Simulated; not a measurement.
**Al3W: a trial structure relaxed**

Where does this trial cell of Al3W go when cell and atoms are let free?

Program: an electronic-structure code. Level of theory: DFT PBE, scalar-relativistic, plane waves, PAW. These are calculated values, not measurements.

### Step 1. The system as given

It takes space group P4/mmm (No. 123, tetragonal). The conventional cell has a = 4.039 Å, b = 4.039 Å, c = 4.122 Å, α = 90.00°, β = 90.00°, γ = 90.00°. Al (site symmetry mmm) has 2 Al at 2.02 Å in its first shell of neighbours. Al (site symmetry 4/mmm) has 4 Al at 2.02 Å and 2 W at 2.06 Å in its first shell of neighbours. Around W (site symmetry 4/mmm) lie 2 Al at 2.06 Å.

As a file:

```
CELL_PARAMETERS angstrom
4.03919 0.00000 0.00000
0.00000 4.03919 0.00000
0.00000 0.00000 4.12195
ATOMIC_POSITIONS crystal
Al 0.00000 0.50000 0.00000
Al 0.50000 0.00000 0.00000
Al 0.50000 0.50000 0.00000
W 0.50000 0.50000 0.50000
```

A structure generator made this guess: random cell by space group and Wyckoff sites (P4/mmm, No. 123). The dimensions are guesses.

### Step 2. A first look at the guess

File input.yaml:

```yaml
crystal:
  lattice:
    - [4.03918564, 0.0, 0.0]
    - [0.0, 4.03918564, 0.0]
    - [0.0, 0.0, 4.12195471]
  atoms:
    - { symbol: Al, position: [0.0, 0.5, 0.0] }
    - { symbol: Al, position: [0.5, 0.0, 0.0] }
    - { symbol: Al, position: [0.5, 0.5, 0.0] }
    - { symbol: W, position: [0.5, 0.5, 0.5] }
basis:
  ecutwfc: 420
kpoints:
  mp_grid: { grid: [4, 4, 4] }
hamiltonian:
  xc: pbe
scf:
  occupations: { method: gaussian, width: 0.1 }
  lower_state_search: "off"
output:
  forces: true
  stress: true
  eigenvalues: true
```

Started as:

```bash
> dft run input.yaml --threads 1 --pin off --max-ram 2560MiB --backend cpu --events-out ev --progress --plain --runs-dir out
```

What it wrote, cut to the lines that bear on the results:

```text
Warning: RAYON_NUM_THREADS=1 ignored (pool sized by the plan → 1); use --threads N
[...]
Pseudopotentials: kind: paw
Pseudopotential: Al, paw, valence charge 3, recommended cutoff 420 eV (normal), Al.paw
Pseudopotential: W, paw, valence charge 14, recommended cutoff 420 eV (normal), W.paw
Functional definition: PBE
[...]
Crystal: 4 atoms, lattice volume = 67.250 Å³
Basis set: ecut = 420 eV, 1325 PW (Γ), exchange–correlation on 54×54×60 points (8 copies of the dense FFT grid, shifted against one another)
Bands: 16, of which v1, the nominal top of the filled ones, is band 12 counted from 1 (11 counted from 0)
Symmetry: 16 space group operations
Space group: P4/mmm (ITA 123), of the structure as read, at distance tolerance 4.1e-5 Å
k-points: 18 of 64
[...]
SCF iter   1: F=—  HF=-11984.921259 eV  |F-HF|=—  |Δ(HF+E_count)|=         —  Δρ=8.89e-3  dr2=4.06e-2  ethr=1.77e-3  ⟨swp⟩=6.8  Hψ=1800  notcnv=0
[...]
SCF iter   8: F=-11984.910064 eV  HF=-11984.910064 eV  |F-HF|=5.43e-9  |Δ(HF+E_count)|=   9.42e-8  Δρ=3.17e-6  dr2=1.49e-8  ethr=4.35e-10  ⟨swp⟩=6.4  Hψ=1248  notcnv=0
[...]
SCF converged after 8 iterations
Free energy (F): -11984.910064 eV
[...]
E sigma→0 (E₀):  -11984.905204 eV
Entropy (-TS):   -0.009719 eV (-2.430 meV/atom)
Fermi energy:    10.407638 eV
[...]
--- Forces (eV/Å), atoms counted from 1 ---
  atom   1  Al     0.00000000    -0.00000000     0.00000000
  atom   2  Al    -0.00000000     0.00000000     0.00000000
  atom   3  Al    -0.00000000    -0.00000000     0.00000000
  atom   4  W      0.00000000     0.00000000     0.00000000
[...]
--- Stress (GPa, compression-positive) ---
       54.781623       0.000000       0.000000
        0.000000      54.781623       0.000000
        0.000000       0.000000      66.009328
  P = ⅓ Tr σ = 58.5242 GPa (585.242 kbar)
--- Band table (eV; the first three rows and the last of 18) ---
  k-point 0: bands = ["-63.3545", "-28.0401", "-27.6440", "-27.6440", "-0.9910", "6.8314", "6.9931", "7.0618", "7.0618", "8.3123", "8.3123", "8.8674", "10.3908", "11.2797", "13.7331", "14.9884"]
[...]
```

Run time: 5.4 s. Hardware: 1 thread of Intel Xeon at 2.50GHz (Skylake/Cascade Lake), shared host; peak memory 0.33 GiB.

From the probe: pressure 58.5 GPa, largest force 0.00 eV/Å, gap on this mesh none (metal). A cheap, loose relaxation comes first.

### Step 3. Rough relaxation on the coarse mesh

Changes to input.yaml since step 2:

```diff
@@ -23 +23,6 @@
   eigenvalues: true
+relax:
+  adjacent_minimum: "off"
+  f_tol: 0.04
+  max_steps: 70
+  cell: { stress_tol: 0.4 }
```

Started as:

```bash
> dft run input.yaml --threads 1 --pin off --max-ram 2560MiB --backend cpu --events-out ev --progress --plain --runs-dir out
```

What it wrote:

```text
Warning: RAYON_NUM_THREADS=1 ignored (pool sized by the plan → 1); use --threads N
Engine: dft, x86_64-unknown-linux-gnu
[... 4 set-up lines as earlier in the session ...]
  parameter kappa = 0.804
  parameter beta = 0.06672455060314922
  exchange = pbe_x(kappa = kappa, mu = beta*pi^2/3)
  correlation = pbe_c(beta = beta)
Crystal: 4 atoms, lattice volume = 67.250 Å³
Basis set: ecut = 420 eV, 1325 PW (Γ), exchange–correlation on 54×54×60 points (8 copies of the dense FFT grid, shifted against one another)
Bands: 16, of which v1, the nominal top of the filled ones, is band 12 counted from 1 (11 counted from 0)
[... 2 set-up lines as earlier in the session ...]
k-points: 18 of 64
Non-local potential: Al, projectors of the file, l = 0: 2, l = 1: 2, l = 2: 1
Non-local potential: W, projectors of the file, l = 0: 3, l = 1: 2, l = 2: 2, l = 3: 1
PAW form: soft (Blöchl's): semilocal exchange-correlation on the pseudo side does not see the compensation charge
PAW one-centre angular grid: Al, 110 points (default); XC on 64 Gauss nodes
PAW one-centre angular grid: W, 590 points (default); XC on 64 Gauss nodes
Initial density: superposition of atomic densities (neutral atoms: chi_scale 0, normalization atom), corrected by the library's trained network
Initial wavefunctions: pseudopotential atomic-orbital guess
Functional: x = pbe(κ = 0.804, μ = 0.2195149727645171), c = pbe(β = 0.06672455060314922)
SCF iter   1: F=—  HF=-11984.921258 eV  |F-HF|=—  |Δ(HF+E_count)|=         —  Δρ=8.89e-3  dr2=4.06e-2  ethr=1.77e-3  ⟨swp⟩=6.8  Hψ=1800  notcnv=0
preconditioner: auto → Kerker (q_TF=auto, 2.282 Å⁻¹)  [metal: Δε(μ)=0.034 eV  Ē_g=6.147 eV  σ=0.100 eV  W_gap=0.19  n_scr=18 (ndim 8)  ℏωp=17.5 eV  f_vac=0.000  D(μ)=1.59/eV (n_scr^D=6)]
SCF iter   2: F=—  HF=-11984.913382 eV  |F-HF|=—  |Δ(HF+E_count)|=   7.88e-3  Δρ=4.83e-3  dr2=1.32e-2  ethr=1.77e-4  ⟨swp⟩=1.1  Hψ=433  notcnv=0
SCF iter   3: F=—  HF=-11984.910282 eV  |F-HF|=—  |Δ(HF+E_count)|=   3.10e-3  Δρ=7.17e-4  dr2=4.86e-4  ethr=5.76e-5  ⟨swp⟩=2.3  Hψ=422  notcnv=0
SCF iter   4: F=—  HF=-11984.910228 eV  |F-HF|=—  |Δ(HF+E_count)|=   5.37e-5  Δρ=4.96e-4  dr2=3.53e-4  ethr=2.11e-6  ⟨swp⟩=2.3  Hψ=466  notcnv=0
SCF iter   5: F=—  HF=-11984.910165 eV  |F-HF|=—  |Δ(HF+E_count)|=   6.39e-5  Δρ=1.16e-4  dr2=1.64e-5  ethr=1.54e-6  ⟨swp⟩=2.3  Hψ=352  notcnv=0
SCF iter   6: F=—  HF=-11984.910062 eV  |F-HF|=—  |Δ(HF+E_count)|=   1.02e-4  Δρ=4.52e-5  dr2=2.46e-6  ethr=7.11e-8  ⟨swp⟩=2.2  Hψ=406  notcnv=0
SCF iter   7: F=—  HF=-11984.910064 eV  |F-HF|=—  |Δ(HF+E_count)|=   1.17e-6  Δρ=1.53e-5  dr2=3.34e-7  ethr=1.07e-8  ⟨swp⟩=2.0  Hψ=386  notcnv=0
SCF iter   8: F=-11984.910064 eV  HF=-11984.910064 eV  |F-HF|=5.44e-9  |Δ(HF+E_count)|=   9.42e-8  Δρ=3.17e-6  dr2=1.49e-8  ethr=4.35e-10  ⟨swp⟩=6.4  Hψ=1256  notcnv=0
SCF 1 converged in 8 iterations: F = -11984.910064 eV  dr2 = 1.49e-8
relax step   1: F+E_penalty+E_count = -11984.91006366 eV  Δ(F+E_penalty+E_count) = +0.000e0 eV  max|allowed force component| = 2.150e-29 eV/Å  Δτ_max = 0.0000 Å  P = +58.524 GPa  Ω = 67.250 Å³  (8 SCF iters, dr2 threshold 1.00e-7 eV, accepted)
Crystal: 4 atoms, lattice volume = 76.365 Å³
Basis set: ecut = 420 eV, 1475 PW (Γ), exchange–correlation on 54×54×60 points (8 copies of the dense FFT grid, shifted against one another)
Initial density: handed on by an earlier stage of this run
Initial wavefunctions: those handed on with the density
iter 1 solved again at ethr=1.20e-3 eV; its pass at ethr=3.10e-3 eV (dr2=2.76e-1 eV) is discarded
SCF iter   1: F=—  HF=-11987.523283 eV  |F-HF|=—  |Δ(HF+E_count)|=         —  Δρ=1.35e-2  dr2=2.79e-1  ethr=1.20e-3  ⟨swp⟩=1.0  Hψ=1884  notcnv=0
preconditioner: auto → Kerker (q_TF=auto, 2.234 Å⁻¹)  [metal: Δε(μ)=0.047 eV  Ē_g=5.538 eV  σ=0.100 eV  W_gap=0.26  n_scr=18 (ndim 8)  ℏωp=16.5 eV  f_vac=0.006  D(μ)=3.04/eV (n_scr^D=26)]
SCF iter   2: F=—  HF=-11987.452403 eV  |F-HF|=—  |Δ(HF+E_count)|=   7.09e-2  Δρ=7.15e-3  dr2=9.37e-2  ethr=1.20e-3  ⟨swp⟩=1.4  Hψ=301  notcnv=0
preconditioner: auto → Resta (q_TF=auto, 2.234 Å⁻¹)  ε∞=9.7  [insulator: Δε(μ)=0.132 eV  Ē_g=5.566 eV  σ=0.100 eV  W_gap=0.55  n_scr=18 (ndim 8)  ℏωp=16.5 eV  f_vac=0.006  D(μ)=3.13/eV (n_scr^D=26)  ε∞_Penn≈9.7]
SCF iter   3: F=—  HF=-11987.423246 eV  |F-HF|=—  |Δ(HF+E_count)|=   2.92e-2  Δρ=1.47e-3  dr2=4.55e-3  ethr=4.07e-4  ⟨swp⟩=2.1  Hψ=476  notcnv=0
SCF iter   4: F=—  HF=-11987.423074 eV  |F-HF|=—  |Δ(HF+E_count)|=   1.72e-4  Δρ=5.39e-4  dr2=5.48e-4  ethr=1.98e-5  ⟨swp⟩=2.2  Hψ=435  notcnv=0
SCF iter   5: F=—  HF=-11987.423336 eV  |F-HF|=—  |Δ(HF+E_count)|=   2.63e-4  Δρ=1.65e-4  dr2=3.73e-5  ethr=2.38e-6  ⟨swp⟩=2.1  Hψ=388  notcnv=0
SCF iter   6: F=—  HF=-11987.423320 eV  |F-HF|=—  |Δ(HF+E_count)|=   1.68e-5  Δρ=3.20e-5  dr2=1.07e-6  ethr=1.62e-7  ⟨swp⟩=2.0  Hψ=415  notcnv=0
SCF iter   7: F=-11987.423322 eV  HF=-11987.423322 eV  |F-HF|=2.55e-8  |Δ(HF+E_count)|=   2.16e-6  Δρ=7.60e-6  dr2=5.18e-8  ethr=1.74e-9  ⟨swp⟩=7.2  Hψ=1408  notcnv=0
SCF 2 converged in 7 iterations: F = -11987.423322 eV  dr2 = 5.18e-8
relax step   2: F+E_penalty+E_count = -11987.42332189 eV  Δ(F+E_penalty+E_count) = -2.513e0 eV  max|allowed force component| = 2.789e-28 eV/Å  Δτ_max = 0.0000 Å  P = +31.986 GPa  Ω = 76.365 Å³  energy of the carried Pulay correction = -3.266e-3 eV  (7 SCF iters, dr2 threshold 4.00e-7 eV, accepted)
Crystal: 4 atoms, lattice volume = 86.748 Å³
Basis set: ecut = 420 eV, 1743 PW (Γ), exchange–correlation on 54×54×60 points (8 copies of the dense FFT grid, shifted against one another)
iter 1 solved again at ethr=1.06e-3 eV; its pass at ethr=3.10e-3 eV (dr2=2.43e-1 eV) is discarded
SCF iter   1: F=—  HF=-11988.982977 eV  |F-HF|=—  |Δ(HF+E_count)|=         —  Δρ=1.14e-2  dr2=2.45e-1  ethr=1.06e-3  ⟨swp⟩=1.0  Hψ=1879  notcnv=0
preconditioner: auto → Kerker (q_TF=auto, 2.187 Å⁻¹)  [metal: Δε(μ)=0.037 eV  Ē_g=5.006 eV  σ=0.100 eV  W_gap=0.21  n_scr=18 (ndim 8)  ℏωp=15.4 eV  f_vac=0.009  D(μ)=3.40/eV (n_scr^D=26)]
SCF iter   2: F=—  HF=-11988.922324 eV  |F-HF|=—  |Δ(HF+E_count)|=   6.07e-2  Δρ=5.73e-3  dr2=7.25e-2  ethr=1.06e-3  ⟨swp⟩=1.4  Hψ=301  notcnv=0
SCF iter   3: F=—  HF=-11988.901513 eV  |F-HF|=—  |Δ(HF+E_count)|=   2.08e-2  Δρ=1.62e-3  dr2=6.88e-3  ethr=3.15e-4  ⟨swp⟩=2.1  Hψ=395  notcnv=0
SCF iter   4: F=—  HF=-11988.900646 eV  |F-HF|=—  |Δ(HF+E_count)|=   8.66e-4  Δρ=5.70e-4  dr2=8.70e-4  ethr=2.99e-5  ⟨swp⟩=2.2  Hψ=417  notcnv=0
SCF iter   5: F=—  HF=-11988.900968 eV  |F-HF|=—  |Δ(HF+E_count)|=   3.21e-4  Δρ=2.26e-4  dr2=9.89e-5  ethr=3.78e-6  ⟨swp⟩=2.1  Hψ=380  notcnv=0
SCF iter   6: F=—  HF=-11988.900981 eV  |F-HF|=—  |Δ(HF+E_count)|=   1.35e-5  Δρ=5.42e-5  dr2=3.60e-6  ethr=4.30e-7  ⟨swp⟩=2.0  Hψ=393  notcnv=0
SCF iter   7: F=-11988.900989 eV  HF=-11988.900989 eV  |F-HF|=2.76e-7  |Δ(HF+E_count)|=   7.62e-6  Δρ=1.53e-5  dr2=2.73e-7  ethr=1.74e-9  ⟨swp⟩=7.2  Hψ=1450  notcnv=0
SCF 3 converged in 7 iterations: F = -11988.900989 eV  dr2 = 2.73e-7
relax step   3: F+E_penalty+E_count = -11988.90098922 eV  Δ(F+E_penalty+E_count) = -1.478e0 eV  max|allowed force component| = 9.417e-30 eV/Å  Δτ_max = 0.0000 Å  P = +15.217 GPa  Ω = 86.748 Å³  energy of the carried Pulay correction = -6.536e-3 eV  (7 SCF iters, dr2 threshold 4.00e-7 eV, accepted)
[... 13 lines left out ...]
relax step   4: F+E_penalty+E_count = -11989.54258797 eV  Δ(F+E_penalty+E_count) = -6.416e-1 eV  max|allowed force component| = 4.782e-30 eV/Å  Δτ_max = 0.0000 Å  P = +4.928 GPa  Ω = 97.123 Å³  energy of the carried Pulay correction = -9.410e-3 eV  (7 SCF iters, dr2 threshold 4.00e-7 eV, accepted)
[... 12 lines left out ...]
relax step   5: F+E_penalty+E_count = -11989.65842848 eV  Δ(F+E_penalty+E_count) = -1.158e-1 eV  max|allowed force component| = 1.518e-28 eV/Å  Δτ_max = 0.0000 Å  P = +1.144 GPa  Ω = 103.129 Å³  energy of the carried Pulay correction = -1.092e-2 eV  (7 SCF iters, dr2 threshold 4.00e-7 eV, accepted)
[... 11 lines left out ...]
relax step   6: F+E_penalty+E_count = -11989.67123905 eV  Δ(F+E_penalty+E_count) = -1.281e-2 eV  max|allowed force component| = 4.881e-30 eV/Å  Δτ_max = 0.0000 Å  P = +0.103 GPa  Ω = 105.796 Å³  energy of the carried Pulay correction = -1.157e-2 eV  (6 SCF iters, dr2 threshold 4.00e-7 eV, accepted)
[... 9 lines left out ...]
relax step   7: F+E_penalty+E_count = -11989.67158747 eV  Δ(F+E_penalty+E_count) = -3.484e-4 eV  max|allowed force component| = 7.474e-29 eV/Å  Δτ_max = 0.0000 Å  P = -0.000 GPa  Ω = 105.848 Å³  energy of the carried Pulay correction = -1.158e-2 eV  (5 SCF iters, dr2 threshold 4.00e-7 eV, accepted)
[... 13 lines left out ...]
relax step   8: F+E_penalty+E_count = -11989.77176665 eV  Δ(F+E_penalty+E_count) = -1.002e-1 eV  max|allowed force component| = 9.427e-29 eV/Å  Δτ_max = 0.0000 Å  P = +0.956 GPa  Ω = 105.848 Å³  stress off target by 1.09e0 GPa  SCF on the basis re-selected at this cell (its energy is not comparable with the rows above)  (7 SCF iters)
[... 12 lines left out ...]
relax step   9: F+E_penalty+E_count = -11989.77893967 eV  Δ(F+E_penalty+E_count) = -7.173e-3 eV  max|allowed force component| = 1.503e-28 eV/Å  Δτ_max = 0.0000 Å  P = +0.056 GPa  Ω = 108.102 Å³  energy of the carried Pulay correction = -5.108e-4 eV  (6 SCF iters, dr2 threshold 4.00e-7 eV, accepted)
Basis set: ecut = 420 eV, 2091 PW (Γ), exchange–correlation on 72×72×64 points (8 copies of the dense FFT grid, shifted against one another)
iter 1 solved again at ethr=3.07e-6 eV; its pass at ethr=3.10e-3 eV (dr2=7.06e-4 eV) is discarded
SCF iter   1: F=—  HF=-11989.779379 eV  |F-HF|=—  |Δ(HF+E_count)|=         —  Δρ=5.51e-5  dr2=2.43e-7  ethr=3.07e-6  ⟨swp⟩=2.9  Hψ=2329  notcnv=0
eigensolver tolerance schedule: the retry pair's looser diagonalisation over-reported the residual by 2905.29 of it (diagonalisation noise at an unbounded share of the residual, at the tolerance the schedule requests for it); recorded, not acted on — ethr = c·dr2/N_el stays at c = 1.0e-1
preconditioner: auto → LDOS  [metal: Δε(μ)=0.026 eV  Ē_g=4.305 eV  σ=0.100 eV  W_gap=0.14  n_scr=18 (ndim 8)  ℏωp=13.8 eV  f_vac=0.014  D(μ)=7.50/eV (n_scr^D=80)  β→1.0]
SCF iter   2: F=—  HF=-11989.779448 eV  |F-HF|=—  |Δ(HF+E_count)|=   6.89e-5  Δρ=8.28e-6  dr2=3.47e-8  ethr=1.06e-9  ⟨swp⟩=3.3  Hψ=631  notcnv=0
SCF iter   3: F=—  HF=-11989.779448 eV  |F-HF|=—  |Δ(HF+E_count)|=   9.26e-9  Δρ=3.24e-6  dr2=5.87e-9  ethr=1.51e-10  ⟨swp⟩=2.8  Hψ=511  notcnv=0
SCF iter   4: F=-11989.779448 eV  HF=-11989.779448 eV  |F-HF|=9.00e-10  |Δ(HF+E_count)|=   1.18e-9  Δρ=1.68e-6  dr2=9.24e-10  ethr=1.11e-11  ⟨swp⟩=6.1  Hψ=1238  notcnv=0
SCF 10 converged in 4 iterations: F = -11989.779448 eV  dr2 = 9.24e-10
relax step  10: F+E_penalty+E_count = -11989.77944818 eV  Δ(F+E_penalty+E_count) = -5.085e-4 eV  max|allowed force component| = 3.905e-29 eV/Å  Δτ_max = 0.0000 Å  P = +0.056 GPa  Ω = 108.102 Å³  stress off target by 8.25e-2 GPa  SCF on the basis re-selected at this cell (its energy is not comparable with the rows above)  (4 SCF iters)
basis re-selected at this cell: Δ(F+E_penalty+E_count) = -5.085e-4 eV, ΔP = -0.001 GPa vs the last step (what re-selecting the basis moved, of the pressure what is left beyond the Pulay correction that the steps carried, after the strain that the cell walked since its last selection, with what the two solves' SCF thresholds leave and, on support functions, any second-order correction that the steps lacked; it is no measure of the basis error at this ecutwfc). The dense FFT grid was sized anew with the basis: this SCF ran on 36×36×32 points, the steps before it on 32×32×32, so part of this shift can come from that change (see relax.cell in the input reference). This SCF's stress stands 8.25e-2 GPa from its target on what of the cell is left free (relax.cell.stress_tol is 4.00e-1 GPa) and its largest allowed force component is 3.90e-29 eV/Å (relax.f_tol is 4.00e-2 eV/Å): within both
SCF converged after 4 iterations
Free energy (F): -11989.779448 eV
Harris-Foulkes:  -11989.779448 eV  (|F-HF|=9.00e-10)
Internal energy: -11989.741934 eV  (E = F + TS)
E sigma→0 (E₀):  -11989.760691 eV
Entropy (-TS):   -0.037514 eV (-9.378 meV/atom)
Fermi energy:    5.167990 eV
--- Per-component energies (eV) ---
  E_band       = -304.447503
  E_kinetic    = 509.730252
  E_local      = -1731.256039  (includes V_loc(G=0)·N_el)
  E_nonlocal   = 37.831471
  E_hartree    = 665.953818
  E_xc         = -378.140555
  E_vxc        = -314.874145  (∫ρ·V_xc dr)
  E_paw        = -9966.225521  (= ΣΔE_a)
  E_vpaw       = -137.786111  (= ΣTr[D̂ρ^β])
  E_aug_tail   = -0.000069  (compensation charges beyond the density's cutoff)
  E_ewald      = -1127.635292
  E_smearing   = -0.037514  (= −TS)
  E_closure    = 0.000000  (closes the sum)
  Σ components = -11989.779448   (vs F -11989.779448, Δ=0.00e0)
--- Forces (eV/Å), atoms counted from 1 ---
  atom   1  Al     0.00000000     0.00000000     0.00000000
  atom   2  Al     0.00000000    -0.00000000     0.00000000
  atom   3  Al    -0.00000000    -0.00000000     0.00000000
  atom   4  W      0.00000000    -0.00000000     0.00000000
  max |Σ_I F_I| component: 5.84e-29 eV/Å
--- Stress (GPa, compression-positive) ---
        0.082485       0.000000       0.000000
        0.000000       0.082485       0.000000
        0.000000       0.000000       0.002169
  P = ⅓ Tr σ = 0.0557 GPa (0.557 kbar)
--- Band table (eV; the first three rows and the last of 18) ---
  k-point 0: bands = ["-68.8167", "-33.1176", "-33.1176", "-32.9925", "-3.7450", "2.2337", "2.6040", "2.6040", "2.6736", "4.2214", "4.2437", "4.2437", "5.2796", "5.5430", "6.3912", "8.8154"]
  k-point 1: bands = ["-68.8165", "-33.1176", "-33.1176", "-32.9980", "-3.3419", "1.9370", "2.0462", "2.0462", "2.5826", "3.0752", "5.3190", "5.3783", "5.4363", "5.4363", "6.6869", "9.4442"]
  k-point 2: bands = ["-68.8162", "-33.1177", "-33.1177", "-33.0034", "-2.7666", "0.5309", "1.7140", "1.7140", "3.3065", "3.6753", "4.1014", "5.4866", "5.8890", "7.2152", "7.2152", "8.1418"]
  k-point 17: bands = ["-68.8162", "-33.1184", "-33.1184", "-33.0033", "-0.8553", "-0.3373", "-0.3373", "1.5721", "3.6793", "4.6000", "4.6000", "4.7399", "5.2302", "5.5293", "6.2785", "6.2785"]
--- Relaxed structure (8 steps of the walk, 8 accepted, 2 SCFs on fresh bases) ---
  F+E_penalty+E_count = -11989.77944818 eV   max|allowed force component| = 3.905e-29 eV/Å   (the final SCF, on the basis selected at the relaxed cell)
  cell:  # Å, volume = 108.1019 Å³
    - [4.814502280293202, 1.1477710560055329e-33, 0.0]
    - [1.1477710560055329e-33, 4.814502280293202, 0.0]
    - [0.0, 0.0, 4.6637006785671975]
  atoms:
    - { symbol: Al, position: [-5.59042794615298e-34, 0.5000000000000001, 0.0] }
    - { symbol: Al, position: [0.5000000000000001, -2.45949028915376e-34, 0.0] }
    - { symbol: Al, position: [0.5000000000000001, 0.5000000000000001, 0.0] }
    - { symbol: W, position: [0.5000000000000001, 0.5000000000000001, 0.5] }
```

Wall time 61 s (1 thread of Intel Xeon at 2.50GHz (Skylake/Cascade Lake), shared host); peak memory 0.39 GiB.

Step by step:

| step | energy from step 1 (eV/cell) | largest force component (eV/Å) | pressure (GPa) | volume (Å³) |
| --- | --- | --- | --- | --- |
| 1 | 0.0000 | 0.0000 | 58.52 | 67.25 |
| 2 | -2.5133 | 0.0000 | 31.99 | 76.36 |
| 3 | -3.9909 | 0.0000 | 15.22 | 86.75 |
| 4 | -4.6325 | 0.0000 | 4.93 | 97.12 |
| 5 | -4.7484 | 0.0000 | 1.14 | 103.13 |
| 6 | -4.7612 | 0.0000 | 0.10 | 105.80 |
| 7 | -4.7615 | 0.0000 | 0.00 | 105.85 |
| 8 | -4.8617 | 0.0000 | 0.96 | 105.85 |
| 9 | -4.8689 | 0.0000 | 0.06 | 108.10 |
| 10 | -4.8694 | 0.0000 | 0.06 | 108.10 |

Step 1 is the start. Steps 8, 10 each repeat the geometry before them on a plane-wave basis chosen anew, so the energy can jump there without any move.

|  | before | after | change |
| --- | --- | --- | --- |
| a (Å) | 4.039 | 4.815 | +19.2 % |
| b (Å) | 4.039 | 4.815 | +19.2 % |
| c (Å) | 4.122 | 4.664 | +13.1 % |
| volume (Å³/atom) | 16.81 | 27.03 | +60.7 % |
| shortest distance (Å) | 2.020 | 2.332 | +15.5 % |
| space group (0.01 Å) | P4/mmm | P4/mmm | same |

Forces and stress were held to the start's 16 operations: a distortion of lower symmetry was not tested.

(Part 1 of 2 ends here.)
